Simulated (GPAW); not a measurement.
**CuF in GPAW: convergence with density grid spacing (A)**

Input of the first run (density grid spacing (A) 0.2); the others differ in this setting and in those tied to it:

File run.py:

```python
from ase.dft.bandgap import bandgap
from ase.io import read, write
from ase.units import GPa
from gpaw import GPAW, PW

atoms = read('POSCAR')

calc = GPAW(mode=PW(800),
            h=0.2,
            xc='PBE',
            kpts={'size': (8, 8, 6), 'gamma': True},
            occupations={'name': 'fermi-dirac', 'width': 0.05},
            nbands=19,
            convergence={'density': 1e-05, 'energy': 1e-05},
            maxiter=100,
            txt='gpaw.txt')
atoms.calc = calc
energy = atoms.get_potential_energy()
forces = atoms.get_forces()
stress = atoms.get_stress()
calc.write('gs.gpw')
write('result.traj', atoms)
print(f'Energy: {energy:.6f} eV')
print('Forces (eV/A):')
print(forces.round(4))
print('Stress (GPa):', (stress / GPa).round(3))
print('Fermi level:', round(calc.get_fermi_level(), 4), 'eV')
print(f'Gap: {bandgap(calc)[0]:.4f} eV, direct: {bandgap(calc, direct=True)[0]:.4f} eV')
```

POSCAR

```
CuF
1.0
    2.4710065500      0.0000000000      0.0000000000
    0.0000000000      2.4710065500      0.0000000000
    0.0000000000      0.0000000000      3.4165013900
Cu F
1 1
Direct
    0.0000000000      0.0000000000      0.0000000000
    0.5000000000      0.5000000000      0.5000000000
```

Potentials or basis: GPAW PAW data sets (gpaw-data 1.2.1), pw.

Run with:

```console
$ OMP_NUM_THREADS=1 python run.py
```

The cell was built by a generator and needn't be a form met in nature.

Hardware: 1 thread of Arm Neoverse V2, with other jobs on the host.

Question: The values tried are 0.24, 0.2, 0.17, 0.15, 0.13, 0.11, 0.09, loosest first. From which on does the energy stay within 1 meV/atom of the tightest run that finished?

Answer: From 0.17 on.

```csv
density grid spacing (A),"energy less the tightest run, at zero smearing (meV/atom)",pressure (GPa),SCF cycles,CPU time (s),peak memory (GiB)
0.24,crashed,-,-,-,-
0.2,-4.31,3.49,11,15,0.16
0.17,-0.52,3.22,11,17,0.16
0.15,-0.18,3.17,11,23,0.16
0.13,-0.11,3.17,11,23,0.16
0.11,-0.04,3.16,11,40,0.18
0.09,0.00,3.16,11,61,0.21
```

Against the tightest run, the pressure stays within 0.1 GPa from 0.17 on. The tightest run that finished is the yardstick and may itself not be fully converged.

Caveat, for the tightest run too: with this Cu data set, volumes or pressures lay over 1.5 % or 2 GPa off other programs in two to four cells of ten; the run has no spin polarisation; semilocal functionals often make such compounds metallic where correlation or magnetic order opens a gap, which also shifts bond lengths.
